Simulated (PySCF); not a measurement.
# C2H4Br2OSi: core binding energies at several levels of theory, part 2 of 3

PySCF 2.14.0. Atoms count from 0. Earlier steps stand in the parts before.

## (6) X-ray photoelectron lines: PBE, X2C

The job: settings as JSON, then the geometry in Å.

```
{"job": {"kind": "xps", "xc": "PBE"}, "charge": 0, "multiplicity": 1}
Br     0.637501     0.262888    -0.147085
C      1.120382    -1.325265    -1.024671
C      0.251686    -2.290504    -1.342729
O     -1.062173    -2.340642    -1.127374
Si    -2.254048    -1.368487    -0.458996
Br    -4.110701    -2.541093    -0.760428
H      2.179071    -1.415444    -1.263417
H      0.633386    -3.183093    -1.851156
H     -2.063779    -1.200857     1.000776
H     -2.410231    -0.099739    -1.207040
```

Level: delta-SCF UKS PBE, pcX-2 on the ionised atom, pcseg-1 elsewhere, spin-free X2C.

Log:

```text
ground state, core basis on atom 1 (C), 165 functions
  cycle   1  E = -5640.13625337  |g| = 6.30e-01
  cycle   2  E = -5639.85200927  |g| = 1.34e+00
  cycle   3  E = -5640.20188125  |g| = 2.50e-01
  cycle   4  E = -5640.21427666  |g| = 1.27e-01
  cycle   5  E = -5640.21844487  |g| = 3.31e-02
  cycle   6  E = -5640.21869569  |g| = 1.04e-02
  cycle   7  E = -5640.21873080  |g| = 1.97e-03
  cycle   8  E = -5640.21873005  |g| = 3.99e-04
  E(ground) = -5640.22780544 Eh
hole in C 1s of atom 1
  cycle   1  E = -5628.95749851  |g| = 1.53e+00
  cycle   2  E = -5622.62222404  |g| = 2.97e+00
  cycle   3  E = -5626.95663260  |g| = 1.40e+00
  cycle   4  E = -5629.38364064  |g| = 4.80e-01
  cycle   5  E = -5628.54863398  |g| = 1.10e+00
  cycle   6  E = -5629.53105555  |g| = 1.44e-01
  cycle   7  E = -5629.52935558  |g| = 1.50e-01
  cycle   8  E = -5629.54134414  |g| = 2.26e-02
  cycle   9  E = -5629.54151394  |g| = 1.39e-02
  cycle  10  E = -5629.54159302  |g| = 3.88e-03
  cycle  11  E = -5629.54160291  |g| = 1.21e-03
  cycle  12  E = -5629.54160401  |g| = 5.71e-04
  cycle  13  E = -5629.54160122  |g| = 1.52e-04
  E(ion) = -5629.55073314 Eh   <S^2> = 0.7695   hole on atom = 1.000   binding energy = 290.538 eV
ground state, core basis on atom 2 (C), 165 functions
  cycle   1  E = -5640.21790731  |g| = 7.83e-02
  cycle   2  E = -5640.21652383  |g| = 7.93e-02
  cycle   3  E = -5640.21688072  |g| = 6.91e-02
  cycle   4  E = -5640.21807332  |g| = 2.14e-02
  cycle   5  E = -5640.21816200  |g| = 1.29e-03
  cycle   6  E = -5640.21816044  |g| = 2.86e-04
  E(ground) = -5640.22729059 Eh
hole in C 1s of atom 2
  cycle   1  E = -5628.92778991  |g| = 1.53e+00
  cycle   2  E = -5622.24519043  |g| = 3.30e+00
  cycle   3  E = -5628.85838053  |g| = 1.04e+00
  cycle   4  E = -5629.36443833  |g| = 5.72e-01
  cycle   5  E = -5629.46323047  |g| = 2.67e-01
  cycle   6  E = -5629.48709453  |g| = 1.63e-01
  cycle   7  E = -5629.49978933  |g| = 5.15e-02
  cycle   8  E = -5629.50076091  |g| = 1.99e-02
  cycle   9  E = -5629.50101995  |g| = 4.02e-03
  cycle  10  E = -5629.50102943  |g| = 8.68e-04
  cycle  11  E = -5629.50103121  |g| = 3.26e-04
  E(ion) = -5629.51017553 Eh   <S^2> = 0.7733   hole on atom = 1.000   binding energy = 291.628 eV
ground state, core basis on atom 3 (O), 165 functions
  cycle   1  E = -5640.24575950  |g| = 1.17e-01
  cycle   2  E = -5640.24399092  |g| = 1.06e-01
  cycle   3  E = -5640.24402095  |g| = 1.02e-01
  cycle   4  E = -5640.24594460  |g| = 2.65e-02
  cycle   5  E = -5640.24612137  |g| = 2.21e-03
  cycle   6  E = -5640.24612509  |g| = 5.19e-04
  cycle   7  E = -5640.24611899  |g| = 2.21e-04
  E(ground) = -5640.25501479 Eh
hole in O 1s of atom 3
  cycle   1  E = -5619.63666106  |g| = 2.26e+00
  cycle   2  E = -5617.49790888  |g| = 2.97e+00
  cycle   3  E = -5619.95067602  |g| = 9.00e-01
  cycle   4  E = -5620.14195983  |g| = 7.59e-01
  cycle   5  E = -5620.46454813  |g| = 1.49e-01
  cycle   6  E = -5620.46893108  |g| = 1.05e-01
  cycle   7  E = -5620.47513765  |g| = 2.10e-02
  cycle   8  E = -5620.47532956  |g| = 7.14e-03
  cycle   9  E = -5620.47535283  |g| = 1.73e-03
  cycle  10  E = -5620.47536009  |g| = 3.66e-04
  E(ion) = -5620.48401729 Eh   <S^2> = 0.7565   hole on atom = 1.000   binding energy = 537.996 eV
ground state, core basis on atom 4 (Si), 176 functions
  cycle   1  E = -5640.28883175  |g| = 2.78e-01
  cycle   2  E = -5640.28538094  |g| = 1.60e-01
  cycle   3  E = -5640.28028802  |g| = 2.18e-01
  cycle   4  E = -5640.28933040  |g| = 5.02e-02
  cycle   5  E = -5640.28999691  |g| = 1.21e-02
  cycle   6  E = -5640.29003149  |g| = 2.19e-03
  cycle   7  E = -5640.29003353  |g| = 6.11e-04
  cycle   8  E = -5640.29003403  |g| = 1.61e-04
  E(ground) = -5640.29834181 Eh
hole in Si 1s of atom 4
  cycle   1  E = -5571.39919940  |g| = 4.42e+00
  cycle   2  E = -5568.20430037  |g| = 3.22e+00
  cycle   3  E = -5563.15112687  |g| = 3.48e+00
  cycle   4  E = -5571.86317518  |g| = 1.06e+00
  cycle   5  E = -5571.91470349  |g| = 1.11e+00
  cycle   6  E = -5572.44367007  |g| = 2.69e-01
  cycle   7  E = -5572.47654056  |g| = 1.44e-01
  cycle   8  E = -5572.48783979  |g| = 2.65e-02
  cycle   9  E = -5572.48833570  |g| = 8.03e-03
  cycle  10  E = -5572.48837218  |g| = 3.45e-03
  cycle  11  E = -5572.48838235  |g| = 1.03e-03
  cycle  12  E = -5572.48838209  |g| = 5.71e-04
  cycle  13  E = -5572.48838276  |g| = 9.09e-05
  E(ion) = -5572.49671510 Eh   <S^2> = 0.7515   hole on atom = 1.000   binding energy = 1844.976 eV
hole in Si 2p of atom 4
  cycle   1  E = -5635.99423811  |g| = 1.24e+00
  cycle   2  E = -5633.34871400  |g| = 2.23e+00
  cycle   3  E = -5635.96122738  |g| = 7.73e-01
  cycle   4  E = -5636.24114413  |g| = 4.35e-01
  cycle   5  E = -5636.28969971  |g| = 2.99e-01
  cycle   6  E = -5636.32752473  |g| = 6.41e-02
  cycle   7  E = -5636.33010344  |g| = 2.23e-02
  cycle   8  E = -5636.33038831  |g| = 3.89e-03
  cycle   9  E = -5636.33038915  |g| = 2.65e-03
  cycle  10  E = -5636.33039359  |g| = 5.53e-04
  cycle  11  E = -5636.33039268  |g| = 2.18e-04
  E(ion) = -5636.33873899 Eh   <S^2> = 0.7517   hole on atom = 1.002   binding energy = 107.746 eV
  2p3/2 = 107.611 eV   2p1/2 = 108.243 eV
```

It took 25 s on 1 thread of Arm Neoverse V1, shared host; peak memory 0.57 GiB.

Binding energies by hole, beside the orbital energy of the ground state; the difference holds orbital relaxation and, for a density functional, its self-interaction error:

```tsv
hole	stands for	environment	ΔSCF (eV; 2p as the shell's mean)	−ε (eV)	⟨S²⟩
C1s on C1	C1	β carbon of an enol-ether or enamine type C=C bonded to Br	290.54	270.6	0.770
C1s on C2	C2	alkene carbon bearing oxygen	291.63	271.3	0.773
O1s on O3	O3	oxygen bonded to C, Si	538.00	511.8	0.756
Si1s on Si4	Si4	silicon bonded to Br, O, 2 H	1844.98	1785.3	0.751
Si2p on Si4	Si4	silicon bonded to Br, O, 2 H	107.82	95.7	0.752
```

With the spin-orbit splitting: Si4 2p3/2 107.61, 2p1/2 108.24 eV. The table gives each 2p level as the mean over the whole 2p shell (two parts 2p3/2, one part 2p1/2), which differs a little from the single hole in the log.

## (7) X-ray photoelectron lines: HF, X2C

The job, as its differences from that of step 6:

```diff
@@ -1,2 +1,2 @@
-{"job": {"kind": "xps", "xc": "PBE"}, "charge": 0, "multiplicity": 1}
+{"job": {"kind": "xps", "xc": "HF"}, "charge": 0, "multiplicity": 1}
 Br     0.637501     0.262888    -0.147085
```

Level: delta-SCF UKS HF, pcX-2 on the ionised atom, pcseg-1 elsewhere, spin-free X2C.

Log:

```text
ground state, core basis on atom 1 (C), 165 functions
  cycle   1  E = -5636.17122407  |g| = 5.83e-01
  cycle   2  E = -5636.25397725  |g| = 3.09e-01
  cycle   3  E = -5636.27593450  |g| = 7.16e-02
  cycle   4  E = -5636.27757811  |g| = 2.43e-02
  cycle   5  E = -5636.27777777  |g| = 4.96e-03
  cycle   6  E = -5636.27779493  |g| = 1.87e-03
  cycle   7  E = -5636.27779732  |g| = 5.97e-04
  cycle   8  E = -5636.27779760  |g| = 1.44e-04
  E(ground) = -5636.27779760 Eh
hole in C 1s of atom 1
  cycle   1  E = -5624.97846351  |g| = 1.50e+00
  cycle   2  E = -5625.21487833  |g| = 9.99e-01
  cycle   3  E = -5625.55641099  |g| = 1.54e-01
  cycle   4  E = -5625.56810953  |g| = 4.94e-02
  cycle   5  E = -5625.56971773  |g| = 2.47e-02
  cycle   6  E = -5625.57080114  |g| = 1.58e-02
  cycle   7  E = -5625.57164117  |g| = 1.02e-02
  cycle   8  E = -5625.57214938  |g| = 6.53e-03
  cycle   9  E = -5625.57236693  |g| = 2.79e-03
  cycle  10  E = -5625.57241774  |g| = 1.40e-03
  cycle  11  E = -5625.57243256  |g| = 1.31e-03
  cycle  12  E = -5625.57243741  |g| = 1.38e-03
  cycle  13  E = -5625.57241490  |g| = 9.83e-04
  cycle  14  E = -5625.57240710  |g| = 6.82e-04
  cycle  15  E = -5625.57240695  |g| = 3.72e-04
  E(ion) = -5625.57240695 Eh   <S^2> = 0.8724   hole on atom = 1.000   binding energy = 291.309 eV
ground state, core basis on atom 2 (C), 165 functions
  cycle   1  E = -5636.27607419  |g| = 3.15e-02
  cycle   2  E = -5636.27620189  |g| = 9.65e-03
  cycle   3  E = -5636.27622073  |g| = 4.37e-03
  cycle   4  E = -5636.27622550  |g| = 5.79e-04
  cycle   5  E = -5636.27622561  |g| = 2.75e-04
  E(ground) = -5636.27622561 Eh
hole in C 1s of atom 2
  cycle   1  E = -5624.93375415  |g| = 1.49e+00
  cycle   2  E = -5625.19812595  |g| = 9.48e-01
  cycle   3  E = -5625.49994605  |g| = 1.39e-01
  cycle   4  E = -5625.51034307  |g| = 3.86e-02
  cycle   5  E = -5625.51220984  |g| = 2.54e-02
  cycle   6  E = -5625.51407851  |g| = 2.16e-02
  cycle   7  E = -5625.52052282  |g| = 9.86e-02
  cycle   8  E = -5625.51850647  |g| = 6.68e-02
  cycle   9  E = -5625.51945456  |g| = 9.86e-02
  cycle  10  E = -5625.51813265  |g| = 7.18e-02
  cycle  11  E = -5625.51851403  |g| = 6.22e-02
  cycle  12  E = -5625.54051717  |g| = 5.49e-01
  cycle  13  E = -5625.52032492  |g| = 2.20e-01
  cycle  14  E = -5625.51732488  |g| = 1.49e-01
  cycle  15  E = -5625.51394389  |g| = 1.64e-01
  cycle  16  E = -5625.51540969  |g| = 1.60e-01
  cycle  17  E = -5625.51727812  |g| = 1.65e-01
  cycle  18  E = -5625.52050677  |g| = 1.78e-01
  cycle  19  E = -5625.52309662  |g| = 2.00e-01
  cycle  20  E = -5625.52881054  |g| = 3.01e-01
  cycle  21  E = -5625.52996959  |g| = 2.81e-01
  cycle  22  E = -5625.52587823  |g| = 2.07e-01
  cycle  23  E = -5625.52586349  |g| = 2.03e-01
  cycle  24  E = -5625.52714374  |g| = 2.28e-01
  cycle  25  E = -5625.52684092  |g| = 2.23e-01
  cycle  26  E = -5625.52196796  |g| = 1.30e-01
  cycle  27  E = -5625.52064840  |g| = 9.25e-02
  cycle  28  E = -5625.51995423  |g| = 7.18e-02
  cycle  29  E = -5625.51985672  |g| = 7.05e-02
  cycle  30  E = -5625.51993002  |g| = 6.93e-02
  cycle  31  E = -5625.52027353  |g| = 6.35e-02
  cycle  32  E = -5625.51992989  |g| = 5.19e-02
  cycle  33  E = -5625.51994069  |g| = 5.79e-02
  cycle  34  E = -5625.52015625  |g| = 4.61e-02
  cycle  35  E = -5625.52011310  |g| = 3.71e-02
  cycle  36  E = -5625.52012365  |g| = 3.34e-02
  cycle  37  E = -5625.51994863  |g| = 4.45e-02
  cycle  38  E = -5625.52031668  |g| = 4.33e-02
  cycle  39  E = -5625.52065426  |g| = 5.21e-02
  cycle  40  E = -5625.52058120  |g| = 5.06e-02
  cycle  41  E = -5625.52036279  |g| = 4.01e-02
  cycle  42  E = -5625.52056416  |g| = 4.35e-02
  cycle  43  E = -5625.52051882  |g| = 3.41e-02
  cycle  44  E = -5625.52029860  |g| = 3.43e-02
  cycle  45  E = -5625.52026261  |g| = 3.10e-02
  cycle  46  E = -5625.52025892  |g| = 2.54e-02
  cycle  47  E = -5625.51993595  |g| = 4.24e-02
  cycle  48  E = -5625.51998162  |g| = 4.03e-02
  cycle  49  E = -5625.52018918  |g| = 3.18e-02
  cycle  50  E = -5625.52016694  |g| = 3.17e-02
hole again with damping 0.5
  cycle   1  E = -5624.93375415  |g| = 1.49e+00
  cycle   2  E = -5625.19812595  |g| = 9.48e-01
  cycle   3  E = -5625.50400479  |g| = 1.08e-01
  cycle   4  E = -5625.50848502  |g| = 5.08e-02
  cycle   5  E = -5625.51003854  |g| = 3.72e-02
  cycle   6  E = -5625.51205738  |g| = 2.55e-02
  cycle   7  E = -5625.51386943  |g| = 2.08e-02
  cycle   8  E = -5625.51599400  |g| = 1.74e-02
  cycle   9  E = -5625.51856338  |g| = 2.58e-02
  cycle  10  E = -5625.51950924  |g| = 3.95e-02
  cycle  11  E = -5625.52202026  |g| = 8.41e-02
  cycle  12  E = -5625.52025060  |g| = 5.39e-02
  cycle  13  E = -5625.51983241  |g| = 3.48e-02
  cycle  14  E = -5625.52008847  |g| = 3.48e-02
  cycle  15  E = -5625.52164260  |g| = 5.99e-02
  cycle  16  E = -5625.51992028  |g| = 4.59e-02
  cycle  17  E = -5625.51961380  |g| = 5.47e-02
  cycle  18  E = -5625.52008690  |g| = 4.16e-02
  cycle  19  E = -5625.52069966  |g| = 2.60e-02
  cycle  20  E = -5625.52039602  |g| = 1.22e-02
  cycle  21  E = -5625.52046482  |g| = 2.11e-03
  cycle  22  E = -5625.52044161  |g| = 1.15e-02
  cycle  23  E = -5625.52040956  |g| = 8.14e-03
  cycle  24  E = -5625.52042311  |g| = 4.20e-03
  cycle  25  E = -5625.52043054  |g| = 1.01e-03
  cycle  26  E = -5625.52041873  |g| = 2.23e-03
  cycle  27  E = -5625.52042026  |g| = 9.33e-04
  cycle  28  E = -5625.52042179  |g| = 1.04e-03
  cycle  29  E = -5625.52041831  |g| = 5.32e-04
  cycle  30  E = -5625.52041813  |g| = 1.54e-04
  E(ion) = -5625.52041813 Eh   <S^2> = 1.1087   hole on atom = 1.000   binding energy = 292.680 eV
ground state, core basis on atom 3 (O), 165 functions
  cycle   1  E = -5636.30748771  |g| = 4.14e-02
  cycle   2  E = -5636.30768150  |g| = 1.12e-02
  cycle   3  E = -5636.30770272  |g| = 6.38e-03
  cycle   4  E = -5636.30771018  |g| = 8.89e-04
  cycle   5  E = -5636.30771055  |g| = 3.50e-04
  E(ground) = -5636.30771055 Eh
hole in O 1s of atom 3
  cycle   1  E = -5615.69132923  |g| = 2.21e+00
  cycle   2  E = -5616.20536043  |g| = 1.18e+00
  cycle   3  E = -5616.51530779  |g| = 1.16e-01
  cycle   4  E = -5616.51967763  |g| = 3.43e-02
  cycle   5  E = -5616.52029009  |g| = 1.41e-02
  cycle   6  E = -5616.52051180  |g| = 5.23e-03
  cycle   7  E = -5616.52054791  |g| = 1.73e-03
  cycle   8  E = -5616.52055421  |g| = 1.28e-03
  cycle   9  E = -5616.52055948  |g| = 1.22e-03
  cycle  10  E = -5616.52056440  |g| = 1.21e-03
  cycle  11  E = -5616.52056641  |g| = 1.21e-03
  cycle  12  E = -5616.52054556  |g| = 1.20e-03
  cycle  13  E = -5616.52044074  |g| = 1.16e-03
  cycle  14  E = -5616.52035978  |g| = 1.27e-03
  cycle  15  E = -5616.52050385  |g| = 1.69e-03
  cycle  16  E = -5616.52026210  |g| = 2.12e-03
  cycle  17  E = -5616.52076194  |g| = 3.96e-03
  cycle  18  E = -5616.52076348  |g| = 4.06e-03
  cycle  19  E = -5616.52077649  |g| = 4.16e-03
  cycle  20  E = -5616.52066827  |g| = 1.33e-03
  cycle  21  E = -5616.52068674  |g| = 2.15e-03
  cycle  22  E = -5616.52065281  |g| = 1.81e-03
  cycle  23  E = -5616.52064143  |g| = 1.87e-03
  cycle  24  E = -5616.52059296  |g| = 1.30e-03
  cycle  25  E = -5616.52073070  |g| = 1.26e-03
  cycle  26  E = -5616.52047262  |g| = 4.35e-03
  cycle  27  E = -5616.52076827  |g| = 1.42e-03
  cycle  28  E = -5616.52082500  |g| = 1.77e-03
  cycle  29  E = -5616.52075123  |g| = 1.60e-03
  cycle  30  E = -5616.52085120  |g| = 5.56e-04
  cycle  31  E = -5616.52085623  |g| = 5.78e-04
  cycle  32  E = -5616.52086159  |g| = 2.24e-04
  E(ion) = -5616.52086159 Eh   <S^2> = 0.8310   hole on atom = 1.000   binding energy = 538.428 eV
ground state, core basis on atom 4 (Si), 176 functions
  cycle   1  E = -5636.34725060  |g| = 8.63e-02
  cycle   2  E = -5636.34770014  |g| = 3.26e-02
  cycle   3  E = -5636.34785989  |g| = 1.19e-02
  cycle   4  E = -5636.34788679  |g| = 1.26e-03
  cycle   5  E = -5636.34788739  |g| = 5.32e-04
  cycle   6  E = -5636.34788751  |g| = 1.31e-04
  E(ground) = -5636.34788751 Eh
hole in Si 1s of atom 4
  cycle   1  E = -5567.32369474  |g| = 4.32e+00
  cycle   2  E = -5568.22343834  |g| = 1.04e+00
  cycle   3  E = -5568.35873962  |g| = 1.55e-01
  cycle   4  E = -5568.36943382  |g| = 4.62e-02
  cycle   5  E = -5568.37064544  |g| = 8.72e-03
  cycle   6  E = -5568.37072665  |g| = 4.83e-03
  cycle   7  E = -5568.37075581  |g| = 2.05e-03
  cycle   8  E = -5568.37076623  |g| = 9.04e-04
  cycle   9  E = -5568.37076817  |g| = 5.26e-04
  cycle  10  E = -5568.37076902  |g| = 2.36e-04
  E(ion) = -5568.37076902 Eh   <S^2> = 0.7549   hole on atom = 1.000   binding energy = 1849.752 eV
hole in Si 2p of atom 4
  cycle   1  E = -5632.04440027  |g| = 1.21e+00
  cycle   2  E = -5632.30358665  |g| = 4.57e-01
  cycle   3  E = -5632.36134326  |g| = 6.60e-02
  cycle   4  E = -5632.36376360  |g| = 1.99e-02
  cycle   5  E = -5632.36411858  |g| = 7.45e-03
  cycle   6  E = -5632.36420284  |g| = 4.36e-03
  cycle   7  E = -5632.36423373  |g| = 1.82e-03
  cycle   8  E = -5632.36424092  |g| = 7.34e-04
  cycle   9  E = -5632.36424196  |g| = 3.49e-04
  E(ion) = -5632.36424196 Eh   <S^2> = 0.7598   hole on atom = 1.002   binding energy = 108.401 eV
  2p3/2 = 108.229 eV   2p1/2 = 108.826 eV
```

It took 2.1 min on 1 thread of Arm Neoverse V1, shared host; peak memory 0.71 GiB.

The holes in one table. −ε is the ground-state orbital energy:

```tsv
hole	stands for	environment	ΔSCF (eV; 2p as the shell's mean)	−ε (eV)	⟨S²⟩
C1s on C1	C1	β carbon of an enol-ether or enamine type C=C bonded to Br	291.31 (doubtful)	307.5	0.872
C1s on C2	C2	alkene carbon bearing oxygen	292.68 (doubtful)	308.6	1.109
O1s on O3	O3	oxygen bonded to C, Si	538.43	561.0	0.831
Si1s on Si4	Si4	silicon bonded to Br, O, 2 H	1849.75	1878.2	0.755
Si2p on Si4	Si4	silicon bonded to Br, O, 2 H	108.43	117.1	0.760
```

Doubtful: the ion did not converge, its hole moved, or its ⟨S²⟩ is well above 0.75. Rows just under that mark are hardly safer.

With the spin-orbit splitting: Si4 2p3/2 108.23, 2p1/2 108.83 eV. The table gives each 2p level as the mean over the whole 2p shell (two parts 2p3/2, one part 2p1/2), which differs a little from the single hole in the log.

(Continued in part 3 of 3.)
